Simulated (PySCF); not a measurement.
# Dy(Cp)3: forces at shaken geometries

Aim: move all atoms of relaxed Dy(Cp)3 at random and read energies and forces. The structure is generated, not taken from experiment.

Computed with PySCF 2.14.0. Level: PBE0, Dy lcecp-1-SVP with ECP55, C def2-SVP, H def2-SVP; scalar-relativistic core potentials, no spin–orbit coupling.

3 further runs of the same task are left out: 1 for a known fault of the program, 2 that didn't finish. Runs told in other sessions of the task aren't counted.

### Step 1. The starting structure

31 atoms, charge 0, spin multiplicity 1.

Bond lengths: Dy1–C2 2.740 Å, Dy1–C3 2.709 Å, Dy1–C4 2.698 Å, Dy1–C5 2.698 Å, Dy1–C6 2.709 Å, Dy1–C12 2.740 Å, Dy1–C13 2.709 Å, Dy1–C14 2.698 Å, Dy1–C15 2.698 Å, Dy1–C16 2.709 Å, Dy1–C22 2.740 Å, Dy1–C23 2.709 Å, Dy1–C24 2.698 Å, Dy1–C25 2.698 Å, Dy1–C26 2.709 Å, C2–C3 1.413 Å, C2–C6 1.413 Å, C2–H7 1.089 Å and more. Angles: C2–Dy1–C3 30.0°, C2–Dy1–C4 49.8°, C2–Dy1–C5 49.8°, C2–Dy1–C6 30.0°, C2–Dy1–C12 120.0°, C2–Dy1–C13 131.8°, C2–Dy1–C14 160.8°, C2–Dy1–C15 160.8°, C2–Dy1–C16 131.8°, C2–Dy1–C22 120.0°, C2–Dy1–C23 101.5°, C2–Dy1–C24 72.6°, C2–Dy1–C25 72.6°, C2–Dy1–C26 101.5°, C3–Dy1–C4 30.5°, C3–Dy1–C5 50.1°, C3–Dy1–C6 49.9°, C3–Dy1–C12 101.5° and more.

Geometry (Å):

```xyz
31
C15H15Dy
Dy    0.0000    0.0000    0.0000
C     2.4572   -1.2131    0.0000
C     2.4252   -0.3842   -1.1435
C     2.4176    0.9668   -0.7056
C     2.4176    0.9668    0.7056
C     2.4252   -0.3842    1.1435
H     2.4916   -2.3010    0.0000
H     2.4634   -0.7213   -2.1807
H     2.4335    1.8458   -1.3496
H     2.4335    1.8458    1.3496
H     2.4634   -0.7213    2.1807
C    -0.1781    2.7345    0.0000
C    -0.8799    2.2924   -1.1435
C    -2.0461    1.6103   -0.7056
C    -2.0461    1.6103    0.7056
C    -0.8799    2.2924    1.1435
H     0.7469    3.3083    0.0000
H    -0.6071    2.4940   -2.1807
H    -2.8153    1.1846   -1.3496
H    -2.8153    1.1846    1.3496
H    -0.6071    2.4940    2.1807
C    -2.2791   -1.5215    0.0000
C    -1.5453   -1.9082   -1.1435
C    -0.3715   -2.5771   -0.7056
C    -0.3715   -2.5771    0.7056
C    -1.5453   -1.9082    1.1435
H    -3.2386   -1.0073    0.0000
H    -1.8563   -1.7728   -2.1807
H     0.3818   -3.0304   -1.3496
H     0.3818   -3.0304    1.3496
H    -1.8563   -1.7728    2.1807
```

Formal oxidation states: Dy +3. Ligands: Cp is cyclopentadienyl. Each metal's 9 4f electrons lie in its core potential, so multiplicities, spins and levels count the valence alone. An earlier session relaxed this geometry at PBE0, Dy lcecp-1-SVP with ECP55, C def2-SVP, H def2-SVP (singlet, point group C3h).

Its energy there is -616.683820 Eh.

### Step 2. Atoms moved at random, σ = 0.03 Å

Input file run.py (the lines that set the calculation):

```python
mol = gto.M(atom='''
Dy     0.02666    -0.00365    -0.03309
C      2.48638    -1.22703    -0.01167
C      2.41675    -0.37008    -1.16259
C      2.41473     0.97326    -0.68026
C      2.40456     0.98199     0.68708
C      2.42769    -0.41173     1.17275
H      2.47787    -2.33153    -0.03365
H      2.48783    -0.75460    -2.20975
H      2.42904     1.86105    -1.30429
H      2.48277     1.81624     1.32033
H      2.46647    -0.68223     2.20413
C     -0.20291     2.69741    -0.01601
C     -0.85544     2.31048    -1.13597
C     -2.04754     1.59737    -0.67631
C     -2.02341     1.65350     0.74647
C     -0.93478     2.28027     1.18802
H      0.76499     3.30322     0.01494
H     -0.64536     2.47029    -2.16012
H     -2.81269     1.22338    -1.34058
H     -2.78946     1.20318     1.31531
H     -0.63707     2.45220     2.16740
C     -2.26075    -1.51184    -0.03062
C     -1.55556    -1.91168    -1.13973
C     -0.34967    -2.57774    -0.71786
C     -0.40425    -2.58195     0.69747
C     -1.54522    -1.91164     1.14625
H     -3.22610    -0.98146    -0.00392
H     -1.86799    -1.75571    -2.20381
H      0.32141    -3.02421    -1.30881
H      0.41721    -3.02399     1.29692
H     -1.86612    -1.76280     2.21198''',
    basis={'Dy': 'lcecp-1-SVP', 'C': 'def2-SVP', 'H': 'def2-SVP'},
    ecp={'Dy': 'lcecp-1-SVP'},
    charge=0, spin=0)
mf = dft.RKS(mol, xc='PBE0')
mf.grids.atom_grid = (50, 194)  # f atoms: unpruned, at least (60, 302)
mf = mf.density_fit()  # fitting sets: Dy AutoAux, C def2-universal-JKFIT, H def2-universal-JKFIT
mf.conv_tol = 1e-08; mf.max_cycle = 55
mf.kernel(dm0)  # dm0: the density of the relaxed state
```

Started as:

```bash
$ OMP_NUM_THREADS=8 python run.py
```

The program printed:

```text
init E= -616.666361825964
  HOMO = -0.207875190058013  LUMO = -0.0519286000540724  gap/eV = 4.24352
cycle= 1 E= -616.640605469283  delta_E= 0.0258  |g|= 0.117  |ddm|= 0.644
  HOMO = -0.201955744409085  LUMO = -0.0506473061062565  gap/eV = 4.11731
cycle= 2 E= -616.638106479264  delta_E= 0.0025  |g|= 0.157  |ddm|= 0.368
  HOMO = -0.205947215556399  LUMO = -0.052026660596594  gap/eV = 4.18839
cycle= 3 E= -616.644478902412  delta_E= -0.00637  |g|= 0.019  |ddm|= 0.206
  HOMO = -0.20610732774824  LUMO = -0.051982291710841  gap/eV = 4.19396
cycle= 4 E= -616.644552640006  delta_E= -7.37e-05  |g|= 0.00936  |ddm|= 0.0413
  HOMO = -0.205985452756355  LUMO = -0.0519322943904683  gap/eV = 4.19200
cycle= 5 E= -616.644575575478  delta_E= -2.29e-05  |g|= 0.00162  |ddm|= 0.0167
  HOMO = -0.20596373901355  LUMO = -0.0519274365922122  gap/eV = 4.19154
cycle= 6 E= -616.644576018101  delta_E= -4.43e-07  |g|= 0.00133  |ddm|= 0.00498
  HOMO = -0.205982729960194  LUMO = -0.0519337667626658  gap/eV = 4.19189
cycle= 7 E= -616.644576512479  delta_E= -4.94e-07  |g|= 0.000189  |ddm|= 0.0023
  HOMO = -0.205982752871165  LUMO = -0.0519333123395924  gap/eV = 4.19190
cycle= 8 E= -616.644576521404  delta_E= -8.93e-09  |g|= 0.000107  |ddm|= 0.000549
  HOMO = -0.2059810988733  LUMO = -0.051933777010726  gap/eV = 4.19184
cycle= 9 E= -616.644576524563  delta_E= -3.16e-09  |g|= 2.52e-05  |ddm|= 0.000232
  HOMO = -0.20598071902476  LUMO = -0.0519329007488896  gap/eV = 4.19185
Extra cycle  E= -616.644576524316  delta_E= 2.47e-10  |g|= 4.15e-05  |ddm|= 0.000109
converged SCF energy = -616.644576524316
```

It took 37 s on 8 threads of Arm Neoverse V1, shared host.

Result: E = -616.644577 Eh (+1.068 eV from the relaxed state), HOMO -5.61 eV, LUMO -1.41 eV, Mulliken charge on Dy1 +0.72 e, largest force component 3.953 eV/Å. 

| atom | Fx | Fy | Fz (eV/Å) |
| --- | --- | --- | --- |
| Dy1 | -0.530 | -0.045 | 0.214 |
| C2 | -0.378 | 0.462 | 0.493 |
| C3 | 0.329 | -0.961 | 0.360 |
| C4 | 0.111 | -0.119 | -1.857 |
| C5 | 0.223 | -2.954 | 1.444 |
| C6 | -0.018 | 1.477 | -2.793 |
| H7 | 0.117 | 0.537 | -0.004 |
| H8 | -0.126 | 0.564 | 0.763 |
| H9 | 0.001 | 0.134 | -0.170 |
| H10 | -0.067 | 1.350 | 0.891 |
| H11 | 0.048 | -0.471 | 0.789 |
| C12 | 2.730 | 1.983 | 3.027 |
| C13 | -2.894 | -1.840 | 0.280 |
| C14 | 1.395 | 0.936 | -0.195 |
| C15 | -2.886 | -1.900 | -2.498 |
| C16 | 3.429 | 1.543 | -2.576 |
| H17 | -1.355 | -0.849 | -0.031 |
| H18 | 0.534 | 0.366 | -1.175 |
| H19 | -0.357 | -0.240 | 0.007 |
| H20 | -0.988 | -0.508 | 1.011 |
| H21 | 0.593 | 0.456 | 2.040 |
| C22 | -1.192 | 0.472 | 1.845 |
| C23 | 0.994 | -0.338 | -2.105 |
| C24 | -3.953 | 2.224 | 2.640 |
| C25 | 1.926 | -0.762 | -0.017 |
| C26 | -0.831 | 0.622 | 0.410 |
| H27 | 0.389 | -0.227 | -0.164 |
| H28 | 0.229 | -0.141 | 0.866 |
| H29 | 2.883 | -1.843 | -2.438 |
| H30 | -0.645 | 0.214 | -0.023 |
| H31 | 0.290 | -0.140 | -1.035 |

### Step 3. Atoms moved at random, σ = 0.15 Å

Input file run.py (the lines that set the calculation):

```python
mol = gto.M(atom='''
Dy    -0.00307    -0.10838    -0.05196
C      2.44350    -1.19116    -0.05236
C      2.54027    -0.51772    -1.21730
C      2.43461     0.86766    -0.64489
C      2.65759     0.95540     0.49993
C      2.54634    -0.49278     0.99269
H      2.62322    -2.02281    -0.03502
H      2.34599    -0.68760    -2.31682
H      2.45296     1.60107    -1.30954
H      2.60874     1.78992     1.27826
H      2.52224    -0.63527     2.36130
C     -0.17760     2.79941    -0.09853
C     -1.19001     2.24685    -1.16785
C     -2.11826     1.60989    -0.78736
C     -2.01924     1.73904     0.84816
C     -0.78361     2.25957     1.18826
H      0.85029     3.43354     0.06009
H     -0.70575     2.43261    -2.07189
H     -3.01125     1.31568    -1.40486
H     -2.91749     1.15976     1.62749
H     -0.62761     2.56160     2.04763
C     -2.26733    -1.64047     0.14477
C     -1.74311    -1.56123    -1.25089
C     -0.26652    -2.72260    -0.72502
C     -0.38135    -2.59911     0.70011
C     -1.46283    -2.00711     1.11698
H     -3.62973    -0.96067    -0.19624
H     -1.91087    -1.73105    -2.16896
H      0.42891    -2.70332    -1.34107
H      0.50224    -3.18931     1.52391
H     -1.74127    -2.00140     2.45098''',
    basis={'Dy': 'lcecp-1-SVP', 'C': 'def2-SVP', 'H': 'def2-SVP'},
    ecp={'Dy': 'lcecp-1-SVP'},
    charge=0, spin=0)
mf = dft.RKS(mol, xc='PBE0')
mf.grids.atom_grid = (50, 194)  # f atoms: unpruned, at least (60, 302)
mf = mf.density_fit()  # fitting sets: Dy AutoAux, C def2-universal-JKFIT, H def2-universal-JKFIT
mf.conv_tol = 1e-08; mf.max_cycle = 55
mf.kernel(dm0)  # dm0: the density of the relaxed state
```

Started as:

```bash
$ OMP_NUM_THREADS=8 python run.py
```

The program printed:

```text
init E= -615.38454180535
  HOMO = -0.432553832781844  LUMO = -0.337217996927899  gap/eV = 2.59422
cycle= 1 E= -615.727422431407  delta_E= -0.343  |g|= 0.801  |ddm|= 3.18
  HOMO = -0.106568379494107  LUMO = -0.0111220077006013  gap/eV = 2.59723
cycle= 2 E= -615.44807090839  delta_E= 0.279  |g|= 1.26  |ddm|= 3.93
  HOMO = -0.183364430361785  LUMO = -0.0645283856238592  gap/eV = 3.23369
cycle= 3 E= -615.898479287663  delta_E= -0.45  |g|= 0.285  |ddm|= 2.34
  HOMO = -0.19442353073795  LUMO = -0.0720691614378737  gap/eV = 3.32943
cycle= 4 E= -615.919091658559  delta_E= -0.0206  |g|= 0.0984  |ddm|= 0.496
  HOMO = -0.192974620254102  LUMO = -0.0709215430985903  gap/eV = 3.32123
cycle= 5 E= -615.921595291435  delta_E= -0.0025  |g|= 0.035  |ddm|= 0.166
  HOMO = -0.192365141753033  LUMO = -0.0704521098149637  gap/eV = 3.31742
cycle= 6 E= -615.921867553447  delta_E= -0.000272  |g|= 0.0153  |ddm|= 0.0553
  HOMO = -0.192881324298646  LUMO = -0.070650499449961  gap/eV = 3.32607
cycle= 7 E= -615.921930176338  delta_E= -6.26e-05  |g|= 0.00539  |ddm|= 0.032
  HOMO = -0.192968696593656  LUMO = -0.0707643914359473  gap/eV = 3.32535
cycle= 8 E= -615.9219378176  delta_E= -7.64e-06  |g|= 0.00108  |ddm|= 0.00981
  HOMO = -0.192933025114282  LUMO = -0.0707052397820096  gap/eV = 3.32599
cycle= 9 E= -615.921938173225  delta_E= -3.56e-07  |g|= 0.000422  |ddm|= 0.00269
  HOMO = -0.192929603067332  LUMO = -0.0707169554558167  gap/eV = 3.32558
cycle= 10 E= -615.921938226041  delta_E= -5.28e-08  |g|= 0.000153  |ddm|= 0.00101
  HOMO = -0.192934722973266  LUMO = -0.0707143808389912  gap/eV = 3.32578
cycle= 11 E= -615.921938232977  delta_E= -6.94e-09  |g|= 4.31e-05  |ddm|= 0.000326
  HOMO = -0.192932042365838  LUMO = -0.0707170800412271  gap/eV = 3.32564
Extra cycle  E= -615.921938231954  delta_E= 1.02e-09  |g|= 7.6e-05  |ddm|= 0.000212
converged SCF energy = -615.921938231954
```

Run time: 39 s. Hardware: 8 threads of Arm Neoverse V1, shared host.

It gives: E = -615.921938 Eh (+20.732 eV from the relaxed state), HOMO -5.25 eV, LUMO -1.92 eV, Mulliken charge on Dy1 +0.78 e, largest force component 20.414 eV/Å. 

| atom | Fx | Fy | Fz (eV/Å) |
| --- | --- | --- | --- |
| Dy1 | 0.169 | 1.774 | 0.044 |
| C2 | -1.917 | 7.115 | -4.643 |
| C3 | -2.613 | 4.499 | -1.870 |
| C4 | -1.035 | -3.425 | -17.752 |
| C5 | 0.909 | -0.706 | 20.414 |
| C6 | 0.274 | 7.864 | 11.571 |
| H7 | 2.595 | -17.819 | 0.420 |
| H8 | 0.553 | -0.454 | 1.331 |
| H9 | -0.189 | 3.949 | -3.200 |
| H10 | 0.348 | -0.840 | -1.467 |
| H11 | 0.302 | -0.320 | -4.838 |
| C12 | -0.818 | -1.959 | 2.735 |
| C13 | 16.482 | 9.710 | -2.364 |
| C14 | -12.659 | -6.983 | 8.941 |
| C15 | -4.006 | -4.350 | -1.056 |
| C16 | -1.850 | -0.776 | -11.910 |
| H17 | -2.737 | -1.628 | -1.504 |
| H18 | -0.202 | 0.281 | -2.642 |
| H19 | 0.880 | -0.162 | 0.965 |
| H20 | 3.054 | 2.037 | -2.483 |
| H21 | 2.378 | 2.856 | 9.264 |
| C22 | -7.146 | 4.909 | -9.285 |
| C23 | 6.099 | -3.443 | 12.992 |
| C24 | -10.003 | 3.975 | 6.615 |
| C25 | 9.028 | -6.048 | -2.250 |
| C26 | -4.423 | 1.450 | 10.134 |
| H27 | 3.726 | -2.024 | 2.457 |
| H28 | -2.548 | -0.936 | -7.449 |
| H29 | 7.519 | -0.868 | -5.921 |
| H30 | -2.841 | 2.131 | -2.688 |
| H31 | 0.675 | 0.193 | -4.566 |

### Step 4. Atoms moved at random, σ = 0.06 Å

Input file run.py (the lines that set the calculation):

```python
mol = gto.M(atom='''
Dy     0.05535     0.03709    -0.00287
C      2.52195    -1.31584    -0.12229
C      2.39147    -0.44676    -1.21324
C      2.38060     0.89659    -0.63848
C      2.34542     0.94699     0.82789
C      2.53789    -0.34134     1.04642
H      2.47884    -2.28547    -0.01196
H      2.42926    -0.72445    -2.18976
H      2.41167     1.90904    -1.34667
H      2.46803     1.91660     1.38256
H      2.47883    -0.68504     2.13377
C     -0.10498     2.73174    -0.05595
C     -0.89411     2.22318    -1.11443
C     -2.06436     1.77174    -0.71937
C     -1.85215     1.70054     0.68560
C     -0.97446     2.30938     1.06906
H      0.72620     3.32903     0.03707
H     -0.62365     2.47400    -2.14296
H     -2.81258     1.11664    -1.33812
H     -2.72562     1.16877     1.31951
H     -0.67455     2.56600     2.10833
C     -2.33025    -1.56726     0.03179
C     -1.55096    -1.92417    -1.15430
C     -0.39732    -2.65896    -0.59067
C     -0.35813    -2.61818     0.76232
C     -1.58631    -1.81619     1.10853
H     -3.20166    -0.99975    -0.00515
H     -1.89776    -1.77045    -2.11726
H      0.32992    -2.99079    -1.39243
H      0.36371    -3.04540     1.31690
H     -1.87029    -1.90729     2.32614''',
    basis={'Dy': 'lcecp-1-SVP', 'C': 'def2-SVP', 'H': 'def2-SVP'},
    ecp={'Dy': 'lcecp-1-SVP'},
    charge=0, spin=0)
mf = dft.RKS(mol, xc='PBE0')
mf.grids.atom_grid = (50, 194)  # f atoms: unpruned, at least (60, 302)
mf = mf.density_fit()  # fitting sets: Dy AutoAux, C def2-universal-JKFIT, H def2-universal-JKFIT
mf.conv_tol = 1e-08; mf.max_cycle = 55
mf.kernel(dm0)  # dm0: the density of the relaxed state
```

Started as:

```bash
$ OMP_NUM_THREADS=8 python run.py
```

The program printed:

```text
init E= -616.399085102804
  HOMO = -0.287700150457132  LUMO = -0.136652358073945  gap/eV = 4.11022
cycle= 1 E= -616.360541853628  delta_E= 0.0385  |g|= 0.389  |ddm|= 1.96
  HOMO = -0.1665290924598  LUMO = -0.0311970252753895  gap/eV = 3.68257
cycle= 2 E= -616.300385912813  delta_E= 0.0602  |g|= 0.62  |ddm|= 1.67
  HOMO = -0.198296838252395  LUMO = -0.0521283375725261  gap/eV = 3.97745
cycle= 3 E= -616.403911009551  delta_E= -0.104  |g|= 0.0867  |ddm|= 1.05
  HOMO = -0.202670078731094  LUMO = -0.0546348629122946  gap/eV = 4.02824
cycle= 4 E= -616.405645251105  delta_E= -0.00173  |g|= 0.0308  |ddm|= 0.167
  HOMO = -0.202563802978192  LUMO = -0.0544080501459785  gap/eV = 4.03152
cycle= 5 E= -616.405888183051  delta_E= -0.000243  |g|= 0.00715  |ddm|= 0.0615
  HOMO = -0.202312403871801  LUMO = -0.0542975369015153  gap/eV = 4.02769
cycle= 6 E= -616.405897053562  delta_E= -8.87e-06  |g|= 0.00436  |ddm|= 0.0196
  HOMO = -0.202493986982613  LUMO = -0.054402642340289  gap/eV = 4.02977
cycle= 7 E= -616.40590230466  delta_E= -5.25e-06  |g|= 0.000826  |ddm|= 0.00953
  HOMO = -0.202508663487983  LUMO = -0.0544072436364775  gap/eV = 4.03004
cycle= 8 E= -616.405902484436  delta_E= -1.8e-07  |g|= 0.000304  |ddm|= 0.00197
  HOMO = -0.202495701216565  LUMO = -0.0544008459870504  gap/eV = 4.02987
cycle= 9 E= -616.405902510225  delta_E= -2.58e-08  |g|= 9.31e-05  |ddm|= 0.000567
  HOMO = -0.202491251820183  LUMO = -0.0543978128755764  gap/eV = 4.02983
cycle= 10 E= -616.40590251269  delta_E= -2.46e-09  |g|= 3.78e-05  |ddm|= 0.000206
  HOMO = -0.202494104647258  LUMO = -0.0544008489048124  gap/eV = 4.02982
Extra cycle  E= -616.405902512296  delta_E= 3.94e-10  |g|= 5.56e-05  |ddm|= 0.000136
converged SCF energy = -616.405902512296
```

Run time: 38 s. Hardware: 8 threads of Arm Neoverse V1, shared host.

Result: E = -616.405903 Eh (+7.563 eV from the relaxed state), HOMO -5.51 eV, LUMO -1.48 eV, Mulliken charge on Dy1 +0.73 e, largest force component 23.973 eV/Å. 

| atom | Fx | Fy | Fz (eV/Å) |
| --- | --- | --- | --- |
| Dy1 | -0.806 | -0.345 | -0.019 |
| C2 | -0.190 | 8.633 | 2.479 |
| C3 | 0.542 | 2.413 | 4.441 |
| C4 | -0.355 | 3.564 | -3.471 |
| C5 | 1.155 | 3.454 | -4.855 |
| C6 | -0.519 | -7.463 | 3.797 |
| H7 | -0.035 | -5.579 | 0.409 |
| H8 | -0.008 | -0.529 | -3.338 |
| H9 | -0.151 | -2.794 | 1.852 |
| H10 | -0.331 | -1.356 | -0.175 |
| H11 | 0.435 | -0.232 | -1.242 |
| C12 | -3.799 | -2.496 | 1.492 |
| C13 | 4.879 | 4.065 | -4.135 |
| C14 | -3.784 | -4.928 | -0.058 |
| C15 | -23.973 | -14.037 | -5.017 |
| C16 | 21.402 | 13.404 | 8.649 |
| H17 | 2.105 | 1.422 | -0.263 |
| H18 | 0.031 | -0.304 | -0.291 |
| H19 | 1.291 | 1.575 | 1.210 |
| H20 | 2.038 | 1.338 | -1.055 |
| H21 | -0.291 | -0.339 | -0.443 |
| C22 | 1.218 | 0.307 | -3.847 |
| C23 | 0.826 | -0.719 | 5.163 |
| C24 | -0.176 | 0.904 | -5.370 |
| C25 | -4.425 | 3.133 | -1.475 |
| C26 | 2.755 | -3.258 | 7.372 |
| H27 | -1.904 | 0.902 | 0.051 |
| H28 | -0.396 | 0.025 | -2.342 |
| H29 | -0.337 | -0.218 | 1.407 |
| H30 | 2.472 | -1.446 | 2.607 |
| H31 | 0.330 | 0.903 | -3.535 |

### Step 5. The displacements side by side

| σ (Å) | energy rise (eV) | harmonic estimate −½ F·u (eV) | largest force component (eV/Å) |
| --- | --- | --- | --- |
| 0.03 | 1.068 | 1.094 | 3.95 |
| 0.15 | 20.732 | 18.794 | 20.41 |
| 0.06 | 7.563 | 8.282 | 23.97 |

Every displacement raises the energy. For a harmonic well the rise equals −½ F·u; the two differ by at most 10 % here (a move with σ = 0.06 Å), from anharmonicity, the grid and the small forces left at the relaxed point. The largest moves cost over 1 eV, far outside the harmonic range, so agreement there can come from errors that cancel between squeezed and stretched bonds. The bases are small and lack diffuse functions. Spin–orbit coupling is left out. The core potential fixes the 4f count, so no charge can pass from the ligands into that shell.
